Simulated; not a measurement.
# GdTa3O: from a guess to a relaxed structure, part 3 of 3

Where does this trial cell of GdTa3O go when cell and atoms are let free?

DFT PBE, scalar-relativistic, plane waves, PAW. The steps go on from the part before.

### Step 4. Final relaxation

The end of the coarse run is made exact in the group found at a tolerance of 0.06 Å and reduced to its primitive cell.

Input file input.yaml:

```yaml
crystal:
  lattice:
    - [3.7313350342, 0.0, 0.0]
    - [-1.8656675171, 3.2314309296, 0.0]
    - [0.0, 0.0, 9.2517821487]
  atoms:
    - { symbol: Gd, position: [0.3333333333, 0.6666666667, 0.0], spin: 7.35 }
    - { symbol: Ta, position: [0.0, 0.0, 0.3329868632] }
    - { symbol: Ta, position: [0.0, 0.0, 0.6670131368] }
    - { symbol: Ta, position: [0.3333333333, 0.6666666667, 0.5] }
    - { symbol: O, position: [0.6666666667, 0.3333333333, 0.0] }
basis:
  ecutwfc: 420
kpoints:
  mp_grid: { grid: [12, 12, 4] }
hamiltonian:
  xc: pbe
scf:
  occupations: { method: gaussian, width: 0.1 }
output:
  forces: true
  stress: true
  eigenvalues: true
  populations: true
magnetization:
  spin_polarized: true
relax:
  adjacent_minimum: "off"
  f_tol: 0.01
  max_steps: 80
  cell: { stress_tol: 0.05 }
```

Run with:

```
dft run input.yaml --threads 1 --pin off --max-ram 2560MiB --backend cpu --events-out ev --progress --plain --runs-dir out
```

The program printed:

```text
Warning: RAYON_NUM_THREADS=1 ignored (pool sized by the plan → 1); use --threads N
Gd: projections on atomic orbitals take those of the free atom [Kr 4d10] 4f7 5s2 5p6 5d1 6s2, of charge +0.00 (hamiltonian.pseudopotentials.projection_atoms); the dataset's partial waves leave at most 2.5e-4 of an orbital's norm unspanned inside its sphere
Engine: dft, x86_64-unknown-linux-gnu
Pseudopotentials: kind: paw
Pseudopotential: Gd, paw, valence charge 18, recommended cutoff 420 eV (normal), Gd.paw
Pseudopotential: Ta, paw, valence charge 13, recommended cutoff 420 eV (normal), Ta.paw
Pseudopotential: O, paw, valence charge 6, recommended cutoff 420 eV (normal), O.paw
Functional definition: PBE
  parameter kappa = 0.804
  parameter beta = 0.06672455060314922
  exchange = pbe_x(kappa = kappa, mu = beta*pi^2/3)
  correlation = pbe_c(beta = beta)
Crystal: 5 atoms, lattice volume = 111.554 Å³
Basis set: ecut = 420 eV, 2215 PW (Γ), exchange–correlation on 50×50×128 points (8 copies of the dense FFT grid, shifted against one another)
Bands: 43, of which v1, the nominal top of the filled ones, is band 32 counted from 1 (31 counted from 0)
Symmetry: 12 space group operations
Space group: P-6m2 (ITA 187), of the structure as read, at distance tolerance 4.8e-5 Å
Magnetic group: BNS 187.209 (UNI 1439), of the structure as read, at distance tolerance 4.8e-5 Å
k-points: 57 of 576 (time reversal used)
Non-local potential: Gd, projectors of the file, l = 0: 3, l = 1: 2, l = 2: 2, l = 3: 3
Non-local potential: Ta, projectors of the file, l = 0: 3, l = 1: 2, l = 2: 2, l = 3: 1
Non-local potential: O, projectors of the file, l = 0: 2, l = 1: 2, l = 2: 1
PAW form: soft (Blöchl's): semilocal exchange-correlation on the pseudo side does not see the compensation charge
PAW one-centre angular grid: Gd, 590 points (default); XC on 64 Gauss nodes
PAW one-centre angular grid: Ta, 590 points (default); XC on 64 Gauss nodes
PAW one-centre angular grid: O, 110 points (default); XC on 64 Gauss nodes
Initial density: superposition of atomic densities (chi_scale 0.1, normalization cell, long waves kept (reshape's long-wave potential 0.67 eV rms))
Starting moments: Σ|m| = 7.35 μB on 1 of 5 sites
Initial wavefunctions: pseudopotential atomic-orbital guess
Functional: x = pbe(κ = 0.804, μ = 0.2195149727645171), c = pbe(β = 0.06672455060314922)
SCF iter   1: F=—  HF=-39701.446545 eV  |F-HF|=—  |Δ(HF+E_count)|=         —  Δρ=5.84e-2 (↑5.84e-2 ↓5.47e-2)  dr2=6.20e1  dr2_m=1.88e-1  M=6.997 μB ∫|m|=7.035 μB  β_m=0.30  ethr=3.10e-3  ⟨swp⟩=6.1  Hψ=19755  notcnv=0
Mixer restart at iter 1: flushing history
preconditioner: auto → Kerker (q_TF=auto, 2.480 Å⁻¹)  [metal: Δε(μ)=0.062 eV  Ē_g=6.719 eV  σ=0.100 eV  W_gap=0.34  n_scr=36 (ndim 8)  ℏωp=20.5 eV  f_vac=0.000  D(μ)=0.67/eV (n_scr^D=2)]
spin=Collinear: Kerker preconditioning applied to the charge; magnetization (m = ρ↑ − ρ↓) channel mixes plain (no charge-response kernel on spin).
SCF iter   2: F=—  HF=-39697.571368 eV  |F-HF|=—  |Δ(HF+E_count)|=    3.88e0  Δρ=2.97e-2 (↑2.97e-2 ↓2.84e-2)  dr2=2.77e1  dr2_m=1.38e-1  M=6.999 μB ∫|m|=7.027 μB  β_m=0.43  ethr=3.10e-3  ⟨swp⟩=3.0  Hψ=10035  notcnv=0  defer=292
SCF iter   3: F=—  HF=-39695.573364 eV  |F-HF|=—  |Δ(HF+E_count)|=    2.00e0  Δρ=1.56e-2 (↑1.56e-2 ↓1.47e-2)  dr2=8.84e0  dr2_m=3.57e-2  M=6.989 μB ∫|m|=7.033 μB  β_m=0.49  ethr=3.10e-3  ⟨swp⟩=3.0  Hψ=9272  notcnv=0  defer=274
SCF iter   4: F=—  HF=-39694.643181 eV  |F-HF|=—  |Δ(HF+E_count)|=   9.30e-1  Δρ=7.01e-3 (↑6.77e-3 ↓7.01e-3)  dr2=1.67e0  dr2_m=7.99e-4  M=6.990 μB ∫|m|=7.065 μB  β_m=0.56  ethr=3.10e-3  ⟨swp⟩=3.0  Hψ=8403  notcnv=0  defer=289
SCF iter   5: F=—  HF=-39694.443017 eV  |F-HF|=—  |Δ(HF+E_count)|=   2.00e-1  Δρ=4.63e-3 (↑4.58e-3 ↓4.63e-3)  dr2=3.75e-1  dr2_m=1.79e-3  M=7.018 μB ∫|m|=7.094 μB  β_m=0.78  ethr=2.65e-3  ⟨swp⟩=2.6  Hψ=6799  notcnv=0  defer=302
SCF iter   6: F=—  HF=-39694.375584 eV  |F-HF|=—  |Δ(HF+E_count)|=   6.74e-2  Δρ=2.19e-3 (↑2.06e-3 ↓2.19e-3)  dr2=3.81e-2  dr2_m=9.55e-4  M=7.064 μB ∫|m|=7.140 μB  β_m=0.76  ethr=5.95e-4  ⟨swp⟩=2.8  Hψ=7494  notcnv=0  defer=309
SCF iter   7: F=—  HF=-39694.372413 eV  |F-HF|=—  |Δ(HF+E_count)|=   3.17e-3  Δρ=1.79e-3 (↑1.33e-3 ↓1.79e-3)  dr2=1.21e-2  dr2_m=1.19e-4  M=7.066 μB ∫|m|=7.140 μB  β_m=0.81  ethr=6.04e-5  ⟨swp⟩=2.1  Hψ=9293  notcnv=0  defer=317
SCF iter   8: F=—  HF=-39694.375121 eV  |F-HF|=—  |Δ(HF+E_count)|=   2.71e-3  Δρ=5.76e-4 (↑5.76e-4 ↓5.04e-4)  dr2=4.47e-4  dr2_m=1.98e-4  M=7.066 μB ∫|m|=7.137 μB  β_m=0.90  ethr=1.93e-5  ⟨swp⟩=2.0  Hψ=8896  notcnv=0  defer=307
SCF iter   9: F=—  HF=-39694.374893 eV  |F-HF|=—  |Δ(HF+E_count)|=   2.28e-4  Δρ=1.24e-4 (↑1.24e-4 ↓1.12e-4)  dr2=1.38e-4  dr2_m=3.28e-7  M=7.064 μB ∫|m|=7.133 μB  β_m=0.95  ethr=7.10e-7  ⟨swp⟩=2.0  Hψ=9055  notcnv=0  defer=307
SCF iter  10: F=—  HF=-39694.374910 eV  |F-HF|=—  |Δ(HF+E_count)|=   1.66e-5  Δρ=4.30e-5 (↑4.30e-5 ↓4.19e-5)  dr2=1.65e-5  dr2_m=6.89e-8  M=7.064 μB ∫|m|=7.133 μB  β_m=0.97  ethr=2.19e-7  ⟨swp⟩=2.0  Hψ=8147  notcnv=0  defer=308
SCF iter  11: F=—  HF=-39694.374671 eV  |F-HF|=—  |Δ(HF+E_count)|=   2.38e-4  Δρ=1.91e-5 (↑1.84e-5 ↓1.91e-5)  dr2=6.28e-6  dr2_m=1.51e-8  M=7.064 μB ∫|m|=7.133 μB  β_m=0.94  ethr=2.62e-8  ⟨swp⟩=2.0  Hψ=6996  notcnv=0  defer=308
SCF iter  12: F=—  HF=-39694.374671 eV  |F-HF|=—  |Δ(HF+E_count)|=   5.44e-8  Δρ=8.48e-6 (↑8.42e-6 ↓8.48e-6)  dr2=7.97e-7  dr2_m=1.03e-8  M=7.065 μB ∫|m|=7.133 μB  β_m=0.88  ethr=9.96e-9  ⟨swp⟩=2.0  Hψ=5677  notcnv=0  defer=308
SCF iter  13: F=-39694.374671 eV  HF=-39694.374671 eV  |F-HF|=3.17e-8  |Δ(HF+E_count)|=   5.21e-8  Δρ=3.38e-6 (↑2.25e-6 ↓3.38e-6)  dr2=6.52e-8  dr2_m=2.74e-9  M=7.065 μB ∫|m|=7.133 μB  ethr=1.59e-10  ⟨swp⟩=12.6  Hψ=26585  notcnv=0
SCF 1 converged in 13 iterations: F = -39694.374671 eV  dr2 = 6.52e-8
relax step   1: F+E_penalty+E_count = -39694.37467130 eV  Δ(F+E_penalty+E_count) = +0.000e0 eV  max|allowed force component| = 1.928e-2 eV/Å  Δτ_max = 0.0000 Å  P = -0.118 GPa  Ω = 111.554 Å³  (13 SCF iters, dr2 threshold 1.00e-7 eV, accepted)
[... 16 lines left out ...]
relax step   2: F+E_penalty+E_count = -39694.37507761 eV  Δ(F+E_penalty+E_count) = -4.063e-4 eV  max|allowed force component| = 2.069e-2 eV/Å  Δτ_max = 0.0008 Å  P = +0.205 GPa  Ω = 111.124 Å³  energy of the carried Pulay correction = +3.752e-4 eV  (8 SCF iters, dr2 threshold 1.07e-7 eV, accepted)
[... 12 lines left out ...]
relax step   3: F+E_penalty+E_count = -39694.37501571 eV  Δ(F+E_penalty+E_count) = +6.190e-5 eV  max|allowed force component| = 3.571e-5 eV/Å  Δτ_max = 0.0004 Å  P = +0.030 GPa  Ω = 111.337 Å³  energy of the carried Pulay correction = +1.890e-4 eV  (7 SCF iters, dr2 threshold 1.21e-7 eV, accepted)
[... 12 lines left out ...]
relax step   4: F+E_penalty+E_count = -39694.37481253 eV  Δ(F+E_penalty+E_count) = +2.032e-4 eV  max|allowed force component| = 3.028e-5 eV/Å  Δτ_max = 0.0000 Å  P = +0.027 GPa  Ω = 111.337 Å³  stress off target by 4.81e-2 GPa  SCF on the basis re-selected at this cell (its energy is not comparable with the rows above)  (7 SCF iters)
basis re-selected at this cell: Δ(F+E_penalty+E_count) = +2.032e-4 eV, ΔP = -0.003 GPa vs the last step (what re-selecting the basis moved, of the pressure what is left beyond the Pulay correction that the steps carried, after the strain that the cell walked since its last selection, with what the two solves' SCF thresholds leave and, on support functions, any second-order correction that the steps lacked; it is no measure of the basis error at this ecutwfc). This SCF's stress stands 4.81e-2 GPa from its target on what of the cell is left free (relax.cell.stress_tol is 5.00e-2 GPa) and its largest allowed force component is 3.03e-5 eV/Å (relax.f_tol is 1.00e-2 eV/Å): within both
SCF converged after 7 iterations
Magnetization: 7.0665 μB (35.0332 up, 27.9668 down)
Absolute magnetization: 7.1354 μB (∫|ρ↑−ρ↓|, with the PAW one-centre terms)
Spin contamination: 0.0575 ħ² per cell (⟨S²⟩ above its minimum at these occupations)
Per-site moments (μB) at R_I (Å): [(6.691274474833719, 0.8887920871494454), (0.008533947670801368, 1.0929709665220417), (0.008533947670801454, 1.092970966522042), (0.004523748506562132, 1.0929709665220417), (-0.02436518265760454, 0.8887920871494454)]
Free energy (F): -39694.374813 eV
Harris-Foulkes:  -39694.374813 eV  (|F-HF|=1.46e-11)
Internal energy: -39694.361863 eV  (E = F + TS)
E sigma→0 (E₀):  -39694.368338 eV
Entropy (-TS):   -0.012950 eV (-2.590 meV/atom)
Fermi energy:    12.855758 eV
--- Per-component energies (eV) ---
  E_band       = -544.439337
  E_kinetic    = 1672.522867
  E_local      = -5166.156123  (includes V_loc(G=0)·N_el)
  E_nonlocal   = 385.881062
  E_hartree    = 1997.897773
  E_xc         = -958.632417
  E_vxc        = -954.167831  (∫ρ·V_xc dr)
  E_paw        = -31797.659728  (= ΣΔE_a)
  E_vpaw       = -478.317766  (= ΣTr[D̂ρ^β])
  E_aug_tail   = 0.002878  (compensation charges beyond the density's cutoff)
  E_ewald      = -5828.218174
  E_smearing   = -0.012950  (= −TS)
  E_closure    = 0.000000  (closes the sum)
  Σ components = -39694.374813   (vs F -39694.374813, Δ=0.00e0)
--- Forces (eV/Å), atoms counted from 1 ---
  atom   1  Gd     0.00000000    -0.00000000     0.00000000
  atom   2  Ta    -0.00000000    -0.00000000    -0.00003028
  atom   3  Ta     0.00000000    -0.00000000     0.00003028
  atom   4  Ta     0.00000000     0.00000000     0.00000000
  atom   5  O      0.00000000     0.00000000     0.00000000
  max |Σ_I F_I| component: 9.25e-18 eV/Å
--- Stress (GPa, compression-positive) ---
        0.048098       0.000000       0.000000
        0.000000       0.048098       0.000000
        0.000000       0.000000      -0.015367
  P = ⅓ Tr σ = 0.0269 GPa (0.269 kbar)
--- Band table (eV; the first three rows and the last of 114) ---
  k-point 0 ↑: bands = ["-54.9137", "-54.8907", "-53.6638", "-32.0788", "-21.5311", "-21.5216", "-21.5216", "-21.4768", "-21.3701", "-21.3701", "-20.1828", "-20.1805", "-20.1805", "-9.5662", "-9.4738", "-9.4738", "-6.2619", "6.5895", "7.1043", "7.1043", "7.8405", "8.5287", "8.5287", "8.5769", "8.6234", "8.6234", "8.6428", "8.7584", "9.9602", "10.0930", "11.1697", "11.1697", "11.2994", "11.2994", "11.4489", "13.4243", "13.4243", "13.9376", "14.5982", "14.5982", "15.3951", "16.7403", "16.7403"]
[... 3 lines left out ...]
--- Relaxed structure (3 steps of the walk, 3 accepted, 1 SCFs on fresh bases) ---
  F+E_penalty+E_count = -39694.37481253 eV   max|allowed force component| = 3.028e-5 eV/Å   (the final SCF, on the basis selected at the relaxed cell)
  cell:  # Å, volume = 111.3373 Å³
    - [3.731958914686121, 0.0, 0.0]
    - [-1.8659794573430606, 3.2319712259979836, 0.0]
    - [0.0, 0.0, 9.230733034667054]
  atoms:
    - { symbol: Gd, position: [0.33333333333333326, 0.6666666666666666, 0.0] }
    - { symbol: Ta, position: [-8.881784196952785e-17, 1.554312234387978e-17, 0.33294051892459503] }
    - { symbol: Ta, position: [-8.881784196952785e-17, 1.554312234387978e-17, 0.667059481075405] }
    - { symbol: Ta, position: [0.33333333333333326, 0.6666666666666666, 0.5] }
    - { symbol: O, position: [0.6666666666666666, 0.33333333333333337, 0.0] }
--- Löwdin populations: 5 sites ---
  site symbol       q [e]    m [muB]
     0     Gd     17.5033     7.0319
     1     Ta     12.8049     0.0173
     2     Ta     12.8049     0.0173
     3     Ta     13.1016     0.0086
     4      O      6.5177    -0.0125
  spilling = 0.004246 (of n_electrons = 63.000000)
```

Run time: 3.4 min. Hardware: 1 thread of Intel Xeon Platinum 8259CL at 2.50GHz (Skylake/Cascade Lake), shared host; peak memory 0.73 GiB.

The steps of the relaxation:

| step | energy from step 1 (eV/cell) | largest force component (eV/Å) | pressure (GPa) | volume (Å³) |
| --- | --- | --- | --- | --- |
| 1 | 0.0000 | 0.0193 | -0.12 | 111.55 |
| 2 | -0.0004 | 0.0207 | 0.20 | 111.12 |
| 3 | -0.0003 | 0.0000 | 0.03 | 111.34 |
| 4 | -0.0001 | 0.0000 | 0.03 | 111.34 |

Step 1 is the start. Step 4 repeats the geometry before it on a plane-wave basis chosen anew for that cell, so its energy need not be comparable with the rows above.

|  | before | after | change |
| --- | --- | --- | --- |
| a (Å) | 3.731 | 3.732 | 0.0 % |
| b (Å) | 3.731 | 3.732 | 0.0 % |
| c (Å) | 9.252 | 9.231 | -0.2 % |
| volume (Å³/atom) | 22.31 | 22.27 | -0.2 % |
| shortest distance (Å) | 2.154 | 2.155 | 0.0 % |
| space group (0.01 Å) | P-6m2 | P-6m2 | same |

The run keeps the 12 symmetry operations of the start, so it could not have lowered the symmetry.

Per atom:

| atom | moment in the atom's sphere (μB) | Löwdin electrons |
| --- | --- | --- |
| Gd1 | 6.69 | 17.50 |
| Ta2 | 0.01 | 12.80 |
| Ta3 | 0.01 | 12.80 |
| Ta4 | 0.00 | 13.10 |
| O5 | -0.02 | 6.52 |

The Löwdin counts miss 0.27 of the 63 electrons, which the atomic orbitals do not span, so they are no charges.

### Step 5. The same system, input altered

Input file input.yaml:

```yaml
crystal:
  lattice:
    - [3.7319589147, 0.0, 0.0]
    - [-1.8659794573, 3.231971226, 0.0]
    - [0.0, 0.0, 9.2307330347]
  atoms:
    - { symbol: Gd, position: [0.3333333333, 0.6666666667, 0.0], spin: 7.35 }
    - { symbol: Ta, position: [0.0, 0.0, 0.3329405189] }
    - { symbol: Ta, position: [0.0, 0.0, 0.6670594811] }
    - { symbol: Ta, position: [0.3333333333, 0.6666666667, 0.5] }
    - { symbol: O, position: [0.6666666667, 0.3333333333, 0.0] }
basis:
  ecutwfc: 420
kpoints:
  mp_grid: { grid: [12, 12, 4] }
hamiltonian:
  xc: pbe
scf:
  occupations: { method: gaussian, width: 0.1 }
  max_iter: 75
output:
  forces: true
  eigenvalues: true
  stress: true
magnetization:
  spin_polarized: true
total_charge: 0.5
```

Run with:

```
dft run input.yaml --threads 1 --pin off --max-ram 2560MiB --backend cpu --events-out ev --progress --plain --runs-dir out
```

The program printed (excerpt; [...] marks lines left out):

```text
Warning: RAYON_NUM_THREADS=1 ignored (pool sized by the plan → 1); use --threads N
[...]
Pseudopotentials: kind: paw
Pseudopotential: Gd, paw, valence charge 18, recommended cutoff 420 eV (normal), Gd.paw
Pseudopotential: Ta, paw, valence charge 13, recommended cutoff 420 eV (normal), Ta.paw
Pseudopotential: O, paw, valence charge 6, recommended cutoff 420 eV (normal), O.paw
Functional definition: PBE
[...]
Crystal: 5 atoms, lattice volume = 111.337 Å³
[...]
  atom   2  Ta    -0.00000000     0.00000000    -0.12795420
  atom   3  Ta    -0.00000000     0.00000000     0.12795420
  atom   4  Ta    -0.00000000    -0.00000000     0.00000000
  atom   5  O      0.00000000    -0.00000000     0.00000000
[...]
--- Stress (GPa, compression-positive) ---
        2.863184       0.000000      -0.000000
        0.000000       2.863184       0.000000
       -0.000000       0.000000       3.970844
  P = ⅓ Tr σ = 3.2324 GPa (32.324 kbar)
--- Band table (eV; the first three rows and the last of 114) ---
[...]
```

It took 69 s on 1 thread of Intel Xeon Platinum 8259CL at 2.50GHz (Skylake/Cascade Lake), shared host; peak memory 0.69 GiB.

### Step 6. A look at that input

The run converged and reported no error. Convergence says nothing about whether the input makes sense.

Look at the input: total_charge is 0.5. With this charge the calculation describes a differently charged system.

The way back: delete total_charge (the default then holds).

| run | ending | energy change | pressure (GPa) | gap (eV) | abs. moment (μB) | force (eV/Å) | cycles | time |
| --- | --- | --- | --- | --- | --- | --- | --- | --- |
| step 4 | converged | - | 0.0 | 0.00 | 7.14 | 0.00 | - | 3.4 min |
| altered | converged | not comparable | 3.2 | 0.00 | 7.07 | 0.13 | 15 | 69 s |

After a change of charge the difference of the totals has no physical meaning; the pressure goes from 0.0 to 3.2 GPa, the absolute moment goes from 7.14 to 7.07 μB and the largest force goes from 0.00 to 0.13 eV/Å. A charged periodic cell is neutralised by a uniform background, so its energy and pressure also depend on the cell's size.

### Step 7. Outcome

This closing draws on all 3 parts. Changes of volume or cell count from the first structure of part 1.

| quantity | value |
| --- | --- |
| symmetry at the end (tolerance 0.05 Å) | space group P-6m2 (No. 187) |
| conventional cell | a = 3.732 Å, b = 3.732 Å, c = 9.231 Å, α = 90.00°, β = 90.00°, γ = 120.00° |
| volume | 22.27 Å³/atom |
| energy over the elements (uncorrected; H, N, O, F and Cl as molecules) | -0.08 eV/atom |
| gap on the mesh | none (metal) |
| total moment | 7.07 μB/cell |

**Reading.** The space group P-6m2 (No. 187) is kept, and the volume per atom grows by 17.5 % from the first guess. A negative formation energy is needed for stability but isn't enough; other structures and compounds were not set against it here. No finished test with a distortion of lower symmetry is shown, so the end may be a saddle point. Spin-orbit coupling is left out for Gd, Ta. The open f shell has no Hubbard U here, which places its levels poorly. Other magnetic orders were not searched.
